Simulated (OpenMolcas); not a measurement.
# GeSiH5Cl (SMILES Cl[SiH2][GeH3]): a chain of runs, part 2 of 3

OpenMolcas 26.06. The steps go on from the part before.

## Step 5: An energy scan at SC-NEVPT2(2,2)/ANO-RCC-VDZP (DKH2, RICD fitting, pt2 variant SC-NEVPT2) (run 4)

File step4.inp:

```
>>> COPY $CurrDir/step2.RasOrb $Project.RasOrb
>>> ForEach K in (1, 2, 3, 4, 5, 6, 7, 8, 9)

&GATEWAY
  Coord=$CurrDir/point$K.xyz
  Basis=ANO-RCC-VDZP
  Group=NoSym
  RICD

&SEWARD

&RASSCF
  FileOrb=$Project.RasOrb
  Spin=1
  Nactel=2 0 0
  Inactive=33
  Ras2=2
  OrbListing=Nothing

&CASPT2
  SC-NEVPT2
  Frozen=19
>>> EndDo
```

Run with:

```bash
$ export MOLCAS_MEM=1860
$ pymolcas step4.inp > step4.log
```

The program printed:

```text
--- Start Module: gateway ---

                                              &GATEWAY

                       available to each process: 1.9 GB of memory, 1 thread

++    Symmetry information:
      ---------------------

                    Character Table for C1

                             E
                    a        1  x, y, xy, Rz, z, xz, Ry, yz, Rx, I
--

++    Basis set information:
      ----------------------

      Basis set label: CL.ANO-RCC...4S3P1D.

      Electronic valence basis set:
      ------------------
      Associated Effective Charge  17.000000 au
      Associated Actual Charge     17.000000 au
      Nuclear Model: Point charge

      Shell  nPrim  nBasis  Cartesian Spherical Contaminant
         s      17       4        X
         p      12       3        X
         d       5       1                 X

      Basis set label: SI.ANO-RCC...4S3P1D.

      Electronic valence basis set:
      ------------------
      Associated Effective Charge  14.000000 au
      Associated Actual Charge     14.000000 au
      Nuclear Model: Point charge

      Shell  nPrim  nBasis  Cartesian Spherical Contaminant
         s      17       4        X
         p      12       3        X
         d       5       1                 X

      Basis set label: GE.ANO-RCC...5S4P2D.

      Electronic valence basis set:
      ------------------
      Associated Effective Charge  32.000000 au
      Associated Actual Charge     32.000000 au
      Nuclear Model: Point charge

      Shell  nPrim  nBasis  Cartesian Spherical Contaminant
         s      20       5        X
         p      17       4        X
         d      11       2                 X

      Basis set label: H.ANO-RCC...2S1P.

      Electronic valence basis set:
      ------------------
      Associated Effective Charge   1.000000 au
      Associated Actual Charge      1.000000 au
      Nuclear Model: Point charge

      Shell  nPrim  nBasis  Cartesian Spherical Contaminant
         s       8       2        X
         p       4       1        X
--

++    Molecular structure info:
      -------------------------

                    ************************************************
                    **** Cartesian Coordinates / bohr, angstrom ****
                    ************************************************

     Center  Label                x              y              z                     x              y              z
        1      CL1             -4.358111       2.147653      -0.819576             -2.306213       1.136489      -0.433701
        2      SI2             -0.812607       0.986227      -1.946420             -0.430013       0.521889      -1.030001
        3      GE3              1.068805      -1.403898       1.359845              0.565587      -0.742911       0.719599
[... 4 lines of this table left out ...]
        8      H8              -0.567887      -3.724671       1.959833             -0.300513      -1.971011       1.037099

                    ***************************************
                    *    InterNuclear Distances / bohr    *
                    ***************************************

               1 CL1           2 SI2           3 GE3           4 H4            5 H5            6 H6
    1 CL1      0.000000
    2 SI2      3.897343        0.000000
    3 GE3      6.842135        4.492638        0.000000
    4 H4       5.250408        2.524674        5.905953        0.000000
    5 H5       5.451936        2.804657        6.107097        4.343239        0.000000
    6 H6       7.530667        6.124926        2.902637        8.176855        7.017937        0.000000
    7 H7       9.317488        6.126006        2.907003        6.914470        7.059216        4.727926
    8 H8       7.521642        6.124644        2.902539        6.888426        8.419974        4.729154

               7 H7            8 H8
    7 H7       0.000000
    8 H8       4.727852        0.000000

                    *******************************************
                    *    InterNuclear Distances / angstrom    *
                    *******************************************

               1 CL1           2 SI2           3 GE3           4 H4            5 H5            6 H6
    1 CL1      0.000000
    2 SI2      2.062385        0.000000
    3 GE3      3.620702        2.377402        0.000000
    4 H4       2.778396        1.336000        3.125296        0.000000
    5 H5       2.885040        1.484161        3.231737        2.298343        0.000000
    6 H6       3.985057        3.241171        1.536009        4.327005        3.713732        0.000000
    7 H7       4.930602        3.241743        1.538320        3.658980        3.735576        2.501911
    8 H8       3.980282        3.241022        1.535957        3.645198        4.455658        2.502560

               7 H7            8 H8
    7 H7       0.000000
    8 H8       2.501872        0.000000

                    **************************************
                    *    Valence Bond Angles / degree    *
                    **************************************
                          Atom centers                 Phi
                      4 H4       2 SI2      5 H5       109.06
                      6 H6       3 GE3      7 H7       108.94
                      6 H6       3 GE3      8 H8       109.10
                      7 H7       3 GE3      8 H8       108.94
--

            Nuclear Potential Energy            315.78027414 au

--- Stop Module: gateway /rc=_RC_ALL_IS_WELL_ ---
--- Module gateway spent 3 seconds ---

--- Start Module: seward ---

                                              &SEWARD

[... 124 lines left out ...]
                                         RASSCF iterations: Energy and convergence statistics
[... 23 lines left out ...]
      conf/sym  11     Coeff  Weight
[... 24 lines left out ...]
      Final state energy(ies):
[... 104 lines left out ...]
      Spin density orbitals for root   1 are written to the SPDORB.1 file
[... 93 lines left out ...]
      Reference energy:       -2850.4572954227
[... 16 lines left out ...]
      Total energy:           -2850.9656662566
[... 299 lines left out ...]
      Convergence after 11 iterations
[... 16 lines left out ...]
      Natural orbitals and occupation numbers for root  1
[... 23 lines left out ...]
::    RASSCF root number  1 Total energy:  -2850.46832897
[... 113 lines left out ...]
 ###    WARNING: User changed nr of frozen orbitals.                         ###
[... 84 lines left out ...]
      Total energy:           -2850.9764751099
[... 15 lines left out ...]
      Reference weight:           0.85757
[... 304 lines left out ...]
      Note: transformation to natural orbitals
[... 12 lines left out ...]
      *                                                    Final results                                                     *
[... 20 lines left out ...]
      Von Neumann Entropy (Root   1) =  0.10485
[... 158 lines left out ...]
      Imaginary shift                            0.00
[... 40 lines left out ...]
      Reference weight:           0.85697
[... 27 lines left out ...]
::    SC-NEVPT2 Root  1     Total energy:  -2850.97171589
[... 293 lines left out ...]
      printout of CI-coefficients larger than  0.05 for root  1
[... 12 lines left out ...]
++    Final optimization conditions:
[... 46 lines left out ...]
      Dipole Moment (debye):
[... 147 lines left out ...]
 Compute H0 matrices for state    1
[... 29 lines left out ...]
  FINAL SC-NEVPT2 RESULT:
[... 223 lines left out ...]
      Nuclear repulsion energy =  312.08108877
[... 91 lines left out ...]
      energy=   -2850.411517
[... 15 lines left out ...]
      RASSCF energy for state  1                  -2850.41151677
[... 114 lines left out ...]
      Natural orbitals for root   1 are written to the RASORB.1 file
[... 92 lines left out ...]
  FINAL PC-NEVPT2 RESULT:
[... 15 lines left out ...]
      Reference energy:       -2850.4115167740
[... 290 lines left out ...]
                                         RASSCF iterations: Energy and convergence statistics
[... 23 lines left out ...]
      conf/sym  11     Coeff  Weight
[... 24 lines left out ...]
      Final state energy(ies):
[... 104 lines left out ...]
      Spin density orbitals for root   1 are written to the SPDORB.1 file
[... 93 lines left out ...]
      Reference energy:       -2850.3771160876
[... 16 lines left out ...]
      Total energy:           -2850.8832034124
[... 298 lines left out ...]
      Convergence after 11 iterations
[... 16 lines left out ...]
      Natural orbitals and occupation numbers for root  1
[... 23 lines left out ...]
::    RASSCF root number  1 Total energy:  -2850.35158219
[... 113 lines left out ...]
 ###    WARNING: User changed nr of frozen orbitals.                         ###
[... 84 lines left out ...]
      Total energy:           -2850.8569303769
[... 15 lines left out ...]
      Reference weight:           0.85433
[... 304 lines left out ...]
      Note: transformation to natural orbitals
[... 12 lines left out ...]
      *                                                    Final results                                                     *
[... 20 lines left out ...]
      Von Neumann Entropy (Root   1) =  0.92161
[... 158 lines left out ...]
      Imaginary shift                            0.00
[... 40 lines left out ...]
      Reference weight:           0.85429
[... 27 lines left out ...]
::    SC-NEVPT2 Root  1     Total energy:  -2850.84267014
[... 293 lines left out ...]
      printout of CI-coefficients larger than  0.05 for root  1
[... 12 lines left out ...]
++    Final optimization conditions:
[... 46 lines left out ...]
      Dipole Moment (debye):
[... 29 lines left out ...]
      Natural Bond Order analysis for root number:  1

++    Natural Bond Order analysis
      ---------------------------
      Based on LoProp computed density
      -------------------------------------------------------------------------------------
      Atom A       Atom B       Bond Order
      -------------------------------------------------------------------------------------
      NBO located      1.017 non-bonded electrons on atom CL1
      NBO located      1.007 non-bonded electrons on atom CL1
      NBO located      0.999 non-bonded electrons on atom CL1
      NBO located      1.000 non-bonded electrons on atom CL1
      NBO located      1.000 non-bonded electrons on atom CL1
      NBO located      1.000 non-bonded electrons on atom CL1
      NBO located      1.000 non-bonded electrons on atom CL1
      NBO located      0.902 non-bonded electrons on atom SI2
      NBO located      1.001 non-bonded electrons on atom SI2
      NBO located      0.999 non-bonded electrons on atom SI2
      NBO located      1.000 non-bonded electrons on atom SI2
      NBO located      1.000 non-bonded electrons on atom SI2
      NBO located      0.999 non-bonded electrons on atom SI2
      NBO located      1.009 non-bonded electrons on atom GE3
      NBO located      1.003 non-bonded electrons on atom GE3
      NBO located      1.003 non-bonded electrons on atom GE3
      NBO located      0.998 non-bonded electrons on atom GE3
      NBO located      0.998 non-bonded electrons on atom GE3
      NBO located      0.998 non-bonded electrons on atom GE3
      NBO located      1.001 non-bonded electrons on atom GE3
      NBO located      1.000 non-bonded electrons on atom GE3
      NBO located      1.000 non-bonded electrons on atom GE3
      NBO located      1.000 non-bonded electrons on atom GE3
      NBO located      1.000 non-bonded electrons on atom GE3
      NBO located      1.000 non-bonded electrons on atom GE3
      NBO located      1.000 non-bonded electrons on atom GE3
      NBO located      1.000 non-bonded electrons on atom GE3
      The remaining    8.936 electrons are to be considered as diffuse
--

--

      Average orbitals are written to the RASORB file
      Natural orbitals for root   1 are written to the RASORB.1 file
      Spin density orbitals for root   1 are written to the SPDORB.1 file

--- Stop Module: rasscf /rc=_RC_ALL_IS_WELL_ ---
--- Module rasscf spent 3 seconds ---

--- Start Module: caspt2 ---

                                              &CASPT2

                       available to each process: 1.9 GB of memory, 1 thread

 ###############################################################################
 ###    WARNING: User changed nr of frozen orbitals.                         ###
 ###############################################################################

++    Wave function specifications:
      -----------------------------

      Number of closed shell electrons          28
      Number of electrons in active shells       2
      Max number of holes in RAS1 space          0
      Max number of electrons in RAS3 space      0
      Number of inactive orbitals               14
      Number of active orbitals                  2
      Number of secondary orbitals              53
      Spin quantum number                      0.0
      State symmetry                             1
      Number of CSFs                             3
      Number of CASSCF root(s) available         1
      NEVPT2 state passed to geometry opt.       1
      A file JOBMIX will be created
      This is a CASSCF or RASSCF reference function
--

++    Orbital specifications:
      -----------------------

      Symmetry species                           1
                                                 a
      Frozen orbitals                           19
      Inactive orbitals                         14
      Active orbitals                            2
      Secondary orbitals                        53
      Deleted orbitals                           0
      Number of basis functions                 88
--

++    NEVPT2 specifications:
      ----------------------

      Type of calculation                        SS-NEVPT2
      Internal contraction for energies          partially and strongly contracted
                                                 (PC-NEVPT2 and SC-NEVPT2)
      Denominator threshold for SC-NEVPT2        1.00E-09
      Fock operator                              state-specific
      0th-order Hamiltonian                      DYALL
      IPEA shift                                 0.00
      Real shift                                 0.00
      Imaginary shift                            0.00
      The input orbitals will be transformed to quasi-canonical
--

--------------------------------------------------------------------------------
 Estimated memory requirements:
  POLY3 :                   250070
  RHS:                      569554
  SIGMA :                   550510
  PRPCTL:                        0
 Available workspace:    232486788

++ NEVPT2 computation for group   1

********************************************************************************
 Multi-State initialization phase begins for group   1
--------------------------------------------------------------------------------
********************************************************************************
 Compute H0 matrices for state    1
--------------------------------------------------------------------------------
--------------------------------------------------------------------------------
 H0 matrices have been computed.

********************************************************************************
  NEVPT2 EQUATION SOLUTION
--------------------------------------------------------------------------------

  Total nr of NEVPT2 parameters:
   Before reduction:      387630
   After  reduction:      379719

 Variance of |WF0>:       2.3243506952
-----------------------------------------------------------------------------------------------------------------------------

  FINAL PC-NEVPT2 RESULT:

      Reference energy:       -2850.3343010934
      E2 (Non-variational):      -0.5040870629
      E2 (Variational):          -0.5040870629
      Total energy:           -2850.8383881562
      Residual norm:              0.0000000000
      Reference weight:           0.85442

      Contributions to the PC-NEVPT2 correlation energy
      Active & Virtual Only:         -0.0000502060
      One Inactive Excited:          -0.0230706383
      Two Inactive Excited:          -0.4809662187

  FINAL SC-NEVPT2 RESULT:

      Reference energy:       -2850.3343010934
      E2 (Non-variational):      -0.5040769934
      E2 (Variational):          -0.5040769934
      Total energy:           -2850.8383780867
      Residual norm:              0.0000000000
      Reference weight:           0.85444

      Contributions to the SC-NEVPT2 correlation energy
      Active & Virtual only:         -0.0000502446
      One Inactive Excited:          -0.0230606636
      Two Inactive Excited:          -0.4809660852

   (Skip denominator check etc. with SC-NEVPT2 wavefunction)

   (Skipping property calculation,
    use PROP keyword to activate)
--

  Total SC-NEVPT2 energies:
::    SC-NEVPT2 Root  1     Total energy:  -2850.83837809

  A NEW JOBIPH FILE NAMED 'JOBMIX' IS PREPARED.
********************************************************************************
--- Stop Module: caspt2 /rc=_RC_ALL_IS_WELL_ ---

>>> END FOREACH

.##################.
.# Happy landing! #.
.##################.

    Timing: Wall=97.51 User=85.52 System=11.79
```

It took 98 s on 1 thread of Arm Neoverse V1, shared host; peak memory 0.25 GiB.

The scan, from its lowest point:

| H4–Si2 (Å) | energy (kJ/mol) |
| --- | --- |
| 1.336 | 28.3 |
| 1.484 | 0.0 |
| 1.632 | 12.4 |
| 1.855 | 65.9 |
| 2.152 | 152.7 |
| 2.523 | 244.8 |
| 2.968 | 313.9 |
| 3.562 | 351.3 |
| 4.452 | 362.5 |

(Part 2 of 3 ends here.)
